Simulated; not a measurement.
**Zn started in the widest void in zincblende AlN, 65 atoms, charge +2**

Aim: the barrier for an atom's jump, from a relaxed start and a climbing-image band; single points by other levels frame it (PBEsol and HSE06).

All numbers are computed with an electronic-structure code (PAW, plane waves).

## (1) The system as built

65 atoms (32 Al, 32 N, 1 Zn); a = 8.755 Å, b = 8.755 Å, c = 8.755 Å, α = 90.00°, β = 90.00°, γ = 90.00°. All atoms were shaken off their sites by about 0.02 Å along each axis. Defect site 1: (0.375, 0.375, 0.375).

The runs, in order: (2) PBEsol relaxation at the single k point (¼, ¼, ¼), on 1 × NVIDIA GB200 with 8 threads of Arm Neoverse-V2; (3) HSE06 single point at the single k point (¼, ¼, ¼), on 1 × NVIDIA GB200 with 8 threads of Arm Neoverse-V2; (4) PBEsol band at the single k point (¼, ¼, ¼), on 1 × NVIDIA GB200 with 8 threads of Arm Neoverse-V2; (5) HSE06 single point at the single k point (¼, ¼, ¼), on 1 × NVIDIA GB200 with 8 threads of Arm Neoverse-V2.

## (2) Relaxing the atoms with PBEsol

in.yaml reads:

```yaml
crystal:
  lattice:
    - [8.755444, 0.000000, 0.000000]
    - [0.000000, 8.755444, 0.000000]
    - [0.000000, 0.000000, 8.755444]
  atoms:
    - { symbol: Al, position: [0.000008, 0.000979, 0.001452] }
    - { symbol: Al, position: [0.000027, 0.002342, 0.504552] }
    - { symbol: Al, position: [0.999200, 0.499848, 0.000167] }
    - { symbol: Al, position: [0.000810, 0.500234, 0.501372] }
    - { symbol: Al, position: [0.494416, 0.001258, 0.001012] }
    - { symbol: Al, position: [0.500030, 0.998655, 0.501939] }
    - { symbol: Al, position: [0.498323, 0.499677, 0.000906] }
    - { symbol: Al, position: [0.497343, 0.501424, 0.496914] }
    - { symbol: Al, position: [0.251085, 0.248421, 0.001228] }
    - { symbol: Al, position: [0.252406, 0.247228, 0.500107] }
    - { symbol: Al, position: [0.249571, 0.754505, 0.000489] }
    - { symbol: Al, position: [0.253459, 0.749436, 0.499993] }
    - { symbol: Al, position: [0.750502, 0.252254, 0.996581] }
    - { symbol: Al, position: [0.747327, 0.251426, 0.500714] }
    - { symbol: Al, position: [0.749911, 0.750177, 0.001454] }
    - { symbol: Al, position: [0.749147, 0.749976, 0.499245] }
    - { symbol: Al, position: [0.251593, 0.999142, 0.251858] }
    - { symbol: Al, position: [0.246907, 0.999937, 0.747334] }
    - { symbol: Al, position: [0.251519, 0.502555, 0.249124] }
    - { symbol: Al, position: [0.252632, 0.497228, 0.755682] }
    - { symbol: Al, position: [0.749485, 0.997579, 0.247632] }
    - { symbol: Al, position: [0.750776, 0.001734, 0.749830] }
    - { symbol: Al, position: [0.750226, 0.498666, 0.248227] }
    - { symbol: Al, position: [0.749802, 0.499792, 0.750302] }
    - { symbol: Al, position: [0.001109, 0.250816, 0.251149] }
    - { symbol: Al, position: [0.001491, 0.251091, 0.749270] }
    - { symbol: Al, position: [0.997119, 0.749003, 0.251066] }
    - { symbol: Al, position: [0.003108, 0.750790, 0.753737] }
    - { symbol: Al, position: [0.502730, 0.250588, 0.252802] }
    - { symbol: Al, position: [0.499373, 0.244825, 0.745682] }
    - { symbol: Al, position: [0.500332, 0.749431, 0.251573] }
    - { symbol: Al, position: [0.505098, 0.750021, 0.751821] }
    - { symbol: N, position: [0.122570, 0.124326, 0.128795] }
    - { symbol: N, position: [0.126321, 0.126690, 0.625983] }
    - { symbol: N, position: [0.125266, 0.627301, 0.128358] }
    - { symbol: N, position: [0.124804, 0.619317, 0.622621] }
    - { symbol: N, position: [0.625099, 0.121363, 0.127200] }
    - { symbol: N, position: [0.623933, 0.124586, 0.620909] }
    - { symbol: N, position: [0.623583, 0.622483, 0.123361] }
    - { symbol: N, position: [0.620215, 0.626941, 0.626880] }
    - { symbol: N, position: [0.376498, 0.375362, 0.123745] }
    - { symbol: N, position: [0.374480, 0.375633, 0.624742] }
    - { symbol: N, position: [0.373836, 0.871600, 0.126144] }
    - { symbol: N, position: [0.373169, 0.875513, 0.624082] }
    - { symbol: N, position: [0.872480, 0.376739, 0.123912] }
    - { symbol: N, position: [0.876009, 0.375805, 0.625831] }
    - { symbol: N, position: [0.872495, 0.879244, 0.126360] }
    - { symbol: N, position: [0.871779, 0.872557, 0.623926] }
    - { symbol: N, position: [0.374757, 0.123727, 0.375050] }
    - { symbol: N, position: [0.376189, 0.127292, 0.875783] }
    - { symbol: N, position: [0.371191, 0.623673, 0.377834] }
    - { symbol: N, position: [0.376227, 0.628011, 0.875115] }
    - { symbol: N, position: [0.873746, 0.128491, 0.377514] }
    - { symbol: N, position: [0.874347, 0.122242, 0.878156] }
    - { symbol: N, position: [0.875698, 0.623035, 0.374385] }
    - { symbol: N, position: [0.878563, 0.621636, 0.873195] }
    - { symbol: N, position: [0.125748, 0.376676, 0.373392] }
    - { symbol: N, position: [0.125809, 0.370749, 0.876013] }
    - { symbol: N, position: [0.124895, 0.877802, 0.374745] }
    - { symbol: N, position: [0.128782, 0.877732, 0.870450] }
    - { symbol: N, position: [0.625581, 0.372962, 0.375448] }
    - { symbol: N, position: [0.626769, 0.376958, 0.877281] }
    - { symbol: N, position: [0.624825, 0.875399, 0.374091] }
    - { symbol: N, position: [0.625471, 0.877554, 0.875860] }
    - { symbol: Zn, position: [0.373593, 0.377573, 0.372642] }
  symmetry: { detect: false }
kpoints:
  mp_grid: { grid: [1, 1, 1], shift: [0.25, 0.25, 0.25] }
hamiltonian:
  xc: pbesol
total_charge: 2
scf:
  occupations: { method: fermi_dirac, width: 0.01 }
relax:
  f_tol: 0.03
  max_steps: 80
  escape_saddle: false
  adjacent_minimum: "off"
output:
  forces: true
  eigenvalues: true
  populations: true
  charged_corrections: { epsilon: 8.5 }
```

Run with:

```
dft run in.yaml --threads 8 --pin off --max-ram 118750MiB --runs-dir r --events-out ev --progress --plain --backend cuda --devices 0, --max-vram 170GiB
```

Further steps of the session: Single point with HSE06; The band; HSE06 single point.

**Question.** What will these runs give? Wanted: for each run, top filled to lowest empty.

The runs gave:

| level | time | top filled to lowest empty (eV) |
| --- | --- | --- |
| PBEsol, relaxation | 3.6 s (GPU) | 3.86 |
| HSE06 | 8.2 s (GPU) | 5.28 |
| HSE06, at the band's top | 7.7 s (GPU) | 5.15 |

| quantity | value |
| --- | --- |
| relaxation | 6 recorded steps, 6.88 eV gained |
| largest shift | 0.31 Å (Al8) |
| barrier forwards, backwards | 0.22, 1.83 eV |
| jump | Zn by 1.89 Å |
| band iterations | 5 |
| top less start by HSE06 | 0.27 eV |

**In words.** The relaxation lowers the energy by 6.88 eV; the largest shift is 0.31 Å (Al8). The PBEsol barrier is 0.22 eV forwards and 1.83 eV back, about 9 times kT at 300 K, without charge corrections. The cell's size and k points aren't converged for it. The top is a first-order saddle. On the same two geometries HSE06 gives 0.27 eV. At the same k points, PBEsol gives a spacing 1.42 eV smaller than the 5.28 eV of HSE06. In a defect cell this spacing can involve defect levels, so it need not be the gap.
